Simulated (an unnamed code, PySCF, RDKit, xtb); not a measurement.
# CH3BClSn+: a search for the lowest isomer, part 2 of 2

Given the formula CH3BClSn+ (charge +1) and nothing else, which arrangement of the atoms is the most stable in the gas at 298.15 K, and what are its properties?

xtb, the unnamed code and PySCF; isolated molecules. The steps go on from the part before.

## 12. c942a at CCSD(T)/def2-SVP

The input, input.yaml:

```yaml
crystal:
  periodic: [false, false, false]
  atoms:
    - {symbol: C, position_ang: [0.679886, 0.428633, -2.412165]}
    - {symbol: B, position_ang: [1.133827, -0.955401, -1.966316]}
    - {symbol: Cl, position_ang: [1.727929, -2.247743, -3.127257]}
    - {symbol: Sn, position_ang: [1.498856, -2.693749, -0.468288]}
    - {symbol: H, position_ang: [-0.392067, 0.320070, -2.687172]}
    - {symbol: H, position_ang: [0.712840, 1.178985, -1.608424]}
    - {symbol: H, position_ang: [1.191537, 0.802269, -3.313754]}
basis:
  gaussian:
    orbitals: def2-SVP
total_charge: 1
correlation:
  method: ccsd_t
  frozen_orbitals: {B: 1, Cl: 5, C: 1, Sn: 4, H: 0}
```

Run with:

```bash
$ dft run input.yaml --threads 1 --pin off --max-ram 2610MiB --events-out events.jsonl --progress --plain --runs-dir runs
```

Log, shortened:

```text
Warning: RAYON_NUM_THREADS=1 ignored (pool sized by the plan → 1); use --threads N
Functional definition: HF
  name "HF"
[...]
948 factors; integrals over basis functions are off by at most 1.1e-3 eV
[...]
mean field -20047.58876322 eV, -736.7352983048 hartree, gradient 1.9e-6 eV, S^2 0.000000; 1 other end points of the search recorded, 0 dependent functions left out
11 core orbitals not correlated: weight in the atoms' cores, before any rotation towards them, 1.000 or more for the frozen orbitals, at most 0.000 for the correlated occupied ones
reference -20047.58876322 eV, -736.7352983048 hartree; 15, 15 occupied and 61, 61 virtual orbitals, 948 factors
second order -11.59121049 eV of doubles, -0.00000000 eV of singles
cycle   1  -12.41147407 eV  change   -8.2e-1 eV  update   9.8e-2
[...]
cycle  10  -12.86605250 eV  change    2.6e-5 eV  update   3.1e-5
perturbative correction -0.43331047 eV, -0.0159238662 hartree
Total energy: -20060.88812620 eV, -737.2240408793 hartree
```

It took 17 s on 1 thread of Intel Xeon at 2.50GHz (Skylake/Cascade Lake), shared host.

For c942a the log finds that unrestricted Hartree-Fock orbitals lie lower, a sign to watch the closed-shell reference there.

## 13. The ranking

Energies in kcal/mol from c170b; G adds the thermal terms to the CCSD(T)/def2-SVP + MP2/def2-TZVPP - MP2/def2-SVP energy. The columns left of the relaxed level are at the tight-binding geometries.

| label | SMILES | spin | GFN2-xTB | HF/STO-3G | r2SCAN-D4/def2-SVP | r2SCAN-D4/def2-SVP, relaxed | HF/def2-SVP | MP2/def2-SVP | CCSD(T)/def2-SVP + MP2/def2-TZVPP - MP2/def2-SVP | G | share at equilibrium | T1 |
| --- | --- | --- | --- | --- | --- | --- | --- | --- | --- | --- | --- | --- |
| c170b | [BH]1[CH2][Sn][Cl]1 ‡ | singlet | 0.0 | 0.0 | 0.0 | 0.0 | 0.0 | 0.0 | 0.0 | 0.0 | 100.0 % | 0.013 |
| c942a | [CH3][B]1[Cl][Sn]1 ‡ | singlet | 19.2 | 17.3 | 10.2 | 10.2 | 8.7 | 11.1 | 12.1 | 11.7 | < 0.1 % | 0.013 |
| c295a | Cl[B+][CH2][SnH] | singlet | 24.3 | 64.1 | 26.3 | 25.7 | 25.9 | 25.8 | 28.0 | 24.1 | < 0.1 % | 0.013 |

‡ marks the bonded skeleton alone, with all bonds drawn single: no Lewis structure was assigned that passes a check against the bond lengths.

Lowest found: c170b, `[BH]1[CH2][Sn][Cl]1` ‡, a singlet of point group C1. Bond lengths: C1–B2 1.511 Å, B2–Cl3 1.870 Å, C1–Sn4 2.250 Å, Cl3–Sn4 2.671 Å, C1–H5 1.098 Å, C1–H6 1.112 Å, B2–H7 1.194 Å. Some angles: C1–B2–Cl3 110.4°, B2–C1–Sn4 93.0°, B2–Cl3–Sn4 72.9°, C1–Sn4–Cl3 68.3°, C1–B2–H7 133.7°, Cl3–B2–H7 114.3°, B2–C1–H5 120.7°, B2–C1–H6 113.6°, Sn4–C1–H5 122.3°, Sn4–C1–H6 92.2°.

```xyz
7

C    -0.1747    0.6178    0.9865
B     0.6314   -0.5546    0.4770
Cl    2.3336    0.0060   -0.0575
Sn    0.6473    2.0115   -0.5763
H    -1.2521    0.5180    1.1746
H     0.3236    1.1759    1.8088
H     0.3501   -1.6643    0.1366
```

‡ marks the bonded skeleton alone, with all bonds drawn single: no Lewis structure was assigned that passes a check against the bond lengths.

## 14. Density, orbitals and dipole (PBE0/def2-TZVPD)

The input, input.yaml:

```yaml
basis:
  gaussian:
    orbitals: def2-TZVPD
crystal:
  periodic: [false, false, false]
  atoms:
    - {symbol: C, position_ang: [-0.174674, 0.617841, 0.986519]}
    - {symbol: B, position_ang: [0.631371, -0.554613, 0.476964]}
    - {symbol: Cl, position_ang: [2.333570, 0.006020, -0.057535]}
    - {symbol: Sn, position_ang: [0.647309, 2.011519, -0.576323]}
    - {symbol: H, position_ang: [-1.252123, 0.517950, 1.174617]}
    - {symbol: H, position_ang: [0.323630, 1.175862, 1.808835]}
    - {symbol: H, position_ang: [0.350115, -1.664250, 0.136616]}
total_charge: 1
hamiltonian:
  xc: {name: PBE0}
output: {forces: true, orbitals: {seedname: orbitals}}
magnetization:
  spin_polarized: false
  initial_magnetization: 0
```

Run with:

```bash
$ dft run input.yaml --threads 1 --pin off --max-ram 2610MiB --events-out events.jsonl --progress --plain --runs-dir runs
```

Log, shortened:

```text
Warning: RAYON_NUM_THREADS=1 ignored (pool sized by the plan → 1); use --threads N
Functional definition: PBE0
  name "PBE0"
[...]
1288 factors; their error is unknown
[...]
mean field -20104.99798512 eV, -738.8450482959 hartree, gradient 3.0e-5 eV, S^2 0.000000; 0 other end points of the search recorded, 0 dependent functions left out
[...]
reference -20104.99802767 eV, -738.8450498597 hartree; 26, 26 occupied and 177, 177 virtual orbitals, 1288 factors
[...]
Atom 2 at     2.333570     0.006020    -0.057535 Å, force    -0.376880     0.056374     0.059722 eV/Å
Atom 3 at     0.647309     2.011519    -0.576323 Å, force     0.023430    -0.312912     0.202022 eV/Å
Atom 4 at    -1.252123     0.517950     1.174617 Å, force     0.363216     0.055721    -0.090583 eV/Å
Atom 5 at     0.323630     1.175862     1.808835 Å, force    -0.113933    -0.125748    -0.216352 eV/Å
Atom 6 at     0.350115    -1.664250     0.136616 Å, force     0.060756     0.265171     0.090463 eV/Å
Dipole moment:    -0.308048     0.205864     0.064507 e Å
```

It took 23 s on 1 thread of Intel Xeon at 2.50GHz (Skylake/Cascade Lake), shared host; peak memory 0.51 GiB.

## 15. Frequencies after a tight-binding relaxation (GFN2-xTB)

The input, start.xyz:

```xyz
7
c170b
C     -0.174674     0.617841     0.986519
B      0.631371    -0.554613     0.476964
Cl     2.333570     0.006020    -0.057535
Sn     0.647309     2.011519    -0.576323
H     -1.252123     0.517950     1.174617
H      0.323630     1.175862     1.808835
H      0.350115    -1.664250     0.136616
```

Run with:

```bash
$ xtb start.xyz --gfn 2 --ohess tight --chrg 1
```

Log, shortened:

```text
[...]
         ::                     SUMMARY                     ::
         :::::::::::::::::::::::::::::::::::::::::::::::::::::
         :: total energy             -11.173578257846 Eh    ::
         :: gradient norm              0.000254119820 Eh/a0 ::
         :: HOMO-LUMO gap              2.869897042736 eV    ::
         ::.................................................::
         :: SCC energy               -11.239264668203 Eh    ::
         :: -> isotropic ES            0.094306004641 Eh    ::
         :: -> anisotropic ES         -0.011222542446 Eh    ::
         :: -> anisotropic XC         -0.001105158574 Eh    ::
         :: -> dispersion             -0.004207629209 Eh    ::
         :: repulsion energy           0.065686410357 Eh    ::
         :: add. restraining           0.000000000000 Eh    ::
         :: total charge               1.000000000000 e     ::
         :::::::::::::::::::::::::::::::::::::::::::::::::::::
[...]
          | TOTAL ENERGY              -11.173578257841 Eh   |
          | TOTAL ENTHALPY            -11.129723342399 Eh   |
          | TOTAL FREE ENERGY         -11.166334624375 Eh   |
          | GRADIENT NORM               0.000253996170 Eh/α |
[...]
```

## 16. Electronic excitations (TD-PBE0/def2-SVPD)

An in-house driver calls PySCF's response routines at TD-PBE0/def2-SVPD; it has no typed input.

Log:

```text
coarse grid: 32120 points
cycle   1  E = -735.1051714218  dE = -1.902e+01  |g| = 3.179e+00  |ddm| = 1.125e+01
cycle   2  E = -670.2727852555  dE =  6.483e+01  |g| = 8.916e+00  |ddm| = 2.481e+01
cycle   3  E = -738.3992802719  dE = -6.813e+01  |g| = 9.964e-01  |ddm| = 2.311e+01
cycle   4  E = -737.4169486681  dE =  9.823e-01  |g| = 1.780e+00  |ddm| = 3.408e+00
cycle   5  E = -738.5878351787  dE = -1.171e+00  |g| = 2.788e-01  |ddm| = 2.055e+00
cycle   6  E = -738.6073088746  dE = -1.947e-02  |g| = 2.013e-01  |ddm| = 6.445e-01
cycle   7  E = -738.6180492924  dE = -1.074e-02  |g| = 7.049e-02  |ddm| = 2.659e-01
cycle   8  E = -738.6195508663  dE = -1.502e-03  |g| = 1.989e-02  |ddm| = 1.112e-01
cycle   9  E = -738.6196848507  dE = -1.340e-04  |g| = 4.770e-03  |ddm| = 4.002e-02
cycle  10  E = -738.6196921256  dE = -7.275e-06  |g| = 1.468e-03  |ddm| = 1.050e-02
final grid: 64328 points
cycle  11  E = -738.6197372872  dE =  1.988e-07  |g| = 1.707e-03  |ddm| = 6.331e-03
cycle  12  E = -738.6197367121  dE =  5.751e-07  |g| = 2.150e-03  |ddm| = 6.359e-03
cycle  13  E = -738.6197383820  dE = -1.670e-06  |g| = 1.350e-04  |ddm| = 3.462e-03
cycle  14  E = -738.6197383872  dE = -5.254e-09  |g| = 3.271e-05  |ddm| = 2.081e-04
cycle  15  E = -738.6197383876  dE = -3.390e-10  |g| = 6.436e-06  |ddm| = 4.496e-05
converged SCF energy = -738.6197383876

Static polarisability (au): isotropic 68.486, principal 51.335 69.462 84.662

Singlet excitations
state   eV       nm        f      main configurations
  1   3.0006    413.2   0.00821   H->L 0.99
  2   4.1278    300.4   0.01189   H->L+1 0.99
  3   4.9146    252.3   0.00117   H-1->L 0.97
  4   5.4301    228.3   0.05593   H->L+2 0.83
  5   5.6033    221.3   0.01032   H-2->L 0.86, H-1->L+1 0.08
  6   5.8477    212.0   0.00315   H-3->L 0.88, H-1->L+1 0.09
  7   6.0398    205.3   0.04052   H-1->L+1 0.63, H-2->L+1 0.16
  8   6.5611    189.0   0.01768   H-4->L 0.89

Triplet excitations (Tamm-Dancoff, eV): 2.3415 3.4221 4.5956
```

The roots found:

| excited state | energy (eV) | strength |
| --- | --- | --- |
| 1 | 3.001 | 0.0082 |
| 2 | 4.128 | 0.0119 |
| 3 | 4.915 | 0.0012 |
| 4 | 5.430 | 0.0559 |
| 5 | 5.603 | 0.0103 |
| 6 | 5.848 | 0.0032 |
| 7 | 6.040 | 0.0405 |
| 8 | 6.561 | 0.0177 |

## 17. One electron fewer at the same geometry (PBE0/def2-TZVPD)

The input, input.yaml:

```yaml
crystal:
  periodic: [false, false, false]
  atoms:
    - symbol: C
      position_ang: [-0.174674, 0.617841, 0.986519]
    - symbol: B
      position_ang: [0.631371, -0.554613, 0.476964]
    - symbol: Cl
      position_ang: [2.333570, 0.006020, -0.057535]
    - symbol: Sn
      position_ang: [0.647309, 2.011519, -0.576323]
    - symbol: H
      position_ang: [-1.252123, 0.517950, 1.174617]
    - symbol: H
      position_ang: [0.323630, 1.175862, 1.808835]
    - symbol: H
      position_ang: [0.350115, -1.664250, 0.136616]
basis:
  gaussian: {orbitals: def2-TZVPD}
total_charge: 2
magnetization: {spin_polarized: true, initial_magnetization: 1}
hamiltonian: {xc: pbe0}
```

Run with:

```bash
$ dft run input.yaml --threads 1 --pin off --max-ram 2610MiB --events-out events.jsonl --progress --plain --runs-dir runs
```

Log, shortened:

```text
Warning: RAYON_NUM_THREADS=1 ignored (pool sized by the plan → 1); use --threads N
[... 2 set-up lines as earlier in the session ...]
[...]
1288 factors; their error is unknown
[...]
mean field -20090.40282768 eV, -738.3086861532 hartree, gradient 6.5e-5 eV, S^2 0.760261; 0 other end points of the search recorded, 0 dependent functions left out
reference -20090.40286716 eV, -738.3086876040 hartree; 26, 25 occupied and 177, 178 virtual orbitals, 1288 factors
Total energy: -20090.40286716 eV, -738.3086876040 hartree
```

Wall time 26 s (1 thread of Intel Xeon at 2.50GHz (Skylake/Cascade Lake), shared host); peak memory 0.61 GiB.

Difference from the parent: 14.60 eV.

## 18. One electron more at the same geometry (PBE0/def2-TZVPD)

The input, input.yaml:

```yaml
crystal:
  periodic: [false, false, false]
  atoms:
    - {symbol: C, position_ang: [-0.174674, 0.617841, 0.986519]}
    - {symbol: B, position_ang: [0.631371, -0.554613, 0.476964]}
    - {symbol: Cl, position_ang: [2.333570, 0.006020, -0.057535]}
    - {symbol: Sn, position_ang: [0.647309, 2.011519, -0.576323]}
    - {symbol: H, position_ang: [-1.252123, 0.517950, 1.174617]}
    - {symbol: H, position_ang: [0.323630, 1.175862, 1.808835]}
    - {symbol: H, position_ang: [0.350115, -1.664250, 0.136616]}
basis:
  gaussian: {orbitals: def2-TZVPD}
magnetization: {spin_polarized: true, initial_magnetization: 1}
hamiltonian: {xc: {name: PBE0}}
scf: {lower_state_search: "off"}
```

Run with:

```bash
$ dft run input.yaml --threads 1 --pin off --max-ram 2610MiB --events-out events.jsonl --progress --plain --runs-dir runs
```

Log, shortened:

```text
Warning: RAYON_NUM_THREADS=1 ignored (pool sized by the plan → 1); use --threads N
[... 2 set-up lines as earlier in the session ...]
[...]
1288 factors; their error is unknown
[...]
mean field -20111.45547519 eV, -739.0823566792 hartree, gradient 9.8e-6 eV, S^2 0.754387; 0 other end points of the search recorded, 0 dependent functions left out
reference -20111.45551872 eV, -739.0823582787 hartree; 27, 26 occupied and 176, 177 virtual orbitals, 1288 factors
Total energy: -20111.45551872 eV, -739.0823582787 hartree
Checks for a lower state left out: stability, starts, cluster_reference, orbital_swaps, neighbouring_geometries, increment
```

Run time: 25 s. Hardware: 1 thread of Intel Xeon at 2.50GHz (Skylake/Cascade Lake), shared host; peak memory 0.55 GiB.

Parent less the species with the added electron: 6.46 eV.

## 19. The triplet at the same geometry (PBE0/def2-TZVPD)

Edit input.yaml of step 18 so:

```diff
@@ -12,4 +12,4 @@
   gaussian: {orbitals: def2-TZVPD}
-magnetization: {spin_polarized: true, initial_magnetization: 1}
+total_charge: 1
+magnetization: {spin_polarized: true, initial_magnetization: 2}
 hamiltonian: {xc: {name: PBE0}}
-scf: {lower_state_search: "off"}
```

Run with:

```bash
$ dft run input.yaml --threads 1 --pin off --max-ram 2610MiB --events-out events.jsonl --progress --plain --runs-dir runs
```

Log, shortened:

```text
Warning: RAYON_NUM_THREADS=1 ignored (pool sized by the plan → 1); use --threads N
[... 2 set-up lines as earlier in the session ...]
[...]
1288 factors; their error is unknown
[...]
mean field -20102.63754985 eV, -738.7583039000 hartree, gradient 5.4e-5 eV, S^2 2.009800; 2 other end points of the search recorded, 0 dependent functions left out
reference -20102.63759448 eV, -738.7583055400 hartree; 27, 25 occupied and 176, 178 virtual orbitals, 1288 factors
Total energy: -20102.63759448 eV, -738.7583055400 hartree
```

Run time: 42 s. Hardware: 1 thread of Intel Xeon at 2.50GHz (Skylake/Cascade Lake), shared host; peak memory 0.63 GiB.

It lies 2.36 eV above the singlet.

## 20. Stability of the closed-shell solution (PBE0/def2-SVP)

The input, input.py:

```python
from pyscf import gto, dft

mol = gto.M(
    atom='''
C       -0.174674       0.617841       0.986519
B        0.631371      -0.554613       0.476964
Cl       2.333570       0.006020      -0.057535
Sn       0.647309       2.011519      -0.576323
H       -1.252123       0.517950       1.174617
H        0.323630       1.175862       1.808835
H        0.350115      -1.664250       0.136616
''',
    basis='def2-svp',
    charge=1,
    spin=0,
    verbose=3,
    max_memory=1860,
    ecp={'Sn': 'def2-svp'},
)

mf = dft.RKS(mol)
mf.xc = 'pbe0'
mf = mf.density_fit(auxbasis='def2-universal-jkfit')
mf.grids.level = 3
mf.max_cycle = 100
mf.kernel()
if not mf.converged:
    mf = mf.newton().run(mf.mo_coeff, mf.mo_occ)

e_final = mf.e_tot
print(f'total energy: {e_final:.8f} hartree')
mo_i, mo_e, stable_i, stable_e = mf.stability(internal=True, external=True, return_status=True)
print('stable: internal', stable_i, 'external', stable_e)
```

Run with:

```bash
$ OMP_NUM_THREADS=1 python input.py
```

Log:

```text
converged SCF energy = -738.610715279472
total energy: -738.61071528 hartree
<class 'pyscf.df.df_jk.DFRKS'> wavefunction is stable in the internal stability analysis
<class 'pyscf.df.df_jk.DFRKS'> wavefunction is stable in the real -> complex stability analysis
<class 'pyscf.df.df_jk.DFRKS'> wavefunction is stable in the RHF/RKS -> UHF/UKS stability analysis
stable: internal True external True
```

## 21. Summary of results

What follows sums up all 2 parts.

| quantity | value |
| --- | --- |
| lowest structure found | [BH]1[CH2][Sn][Cl]1 ‡, singlet, C1 |
| next finalist | [CH3][B]1[Cl][Sn]1 ‡, singlet, 11.7 kcal/mol higher in G |
| share at equilibrium, among the finalists | 100.0 % |
| funnel | 91 starts, 66 minima at GFN2-xTB, 9 screening runs, 3 relaxed, 3 ranked |
| harmonic wavenumbers, lowest and highest (r2SCAN-D4/def2-SVP) | 177 and 3176 cm⁻¹ |
| rotational constants, same geometry | 0.1946, 0.07145, 0.05441 cm⁻¹ |
| HOMO energy (PBE0/def2-TZVPD) | -12.60 eV |
| LUMO energy (PBE0/def2-TZVPD) | -8.31 eV |
| HOMO–LUMO gap (PBE0/def2-TZVPD) | 4.29 eV |
| lowest excitation (TD-PBE0/def2-SVPD) | 3.00 eV (f = 0.008) |
| strongest of the states computed, same level | 5.43 eV (f = 0.056) |
| lowest triplet excitation, same level, Tamm-Dancoff | 2.34 eV |
| vertical ionisation energy | 14.60 eV |
| vertical recombination energy (electron added) | 6.46 eV |
| vertical triplet less singlet | +2.36 eV |

**Reading.** The lowest structure found is `[BH]1[CH2][Sn][Cl]1` ‡. The margin of 11.7 kcal/mol over the next finalist is beyond the usual error of the last level; it says nothing of structures that weren't ranked. GFN2-xTB, HF/STO-3G, r2SCAN-D4/def2-SVP, r2SCAN-D4/def2-SVP, relaxed, HF/def2-SVP and MP2/def2-SVP already put its bonding pattern lowest among the structures in one piece. Spin-orbit coupling, which matters for elements this heavy, is left out. One minimum inside the window was never screened. Lowest found is not proven lowest: the search is finite, and each finalist counts with one conformer. Patterns outside the rules of the enumeration were met only by chance.

‡ marks the bonded skeleton alone, with all bonds drawn single: no Lewis structure was assigned that passes a check against the bond lengths.
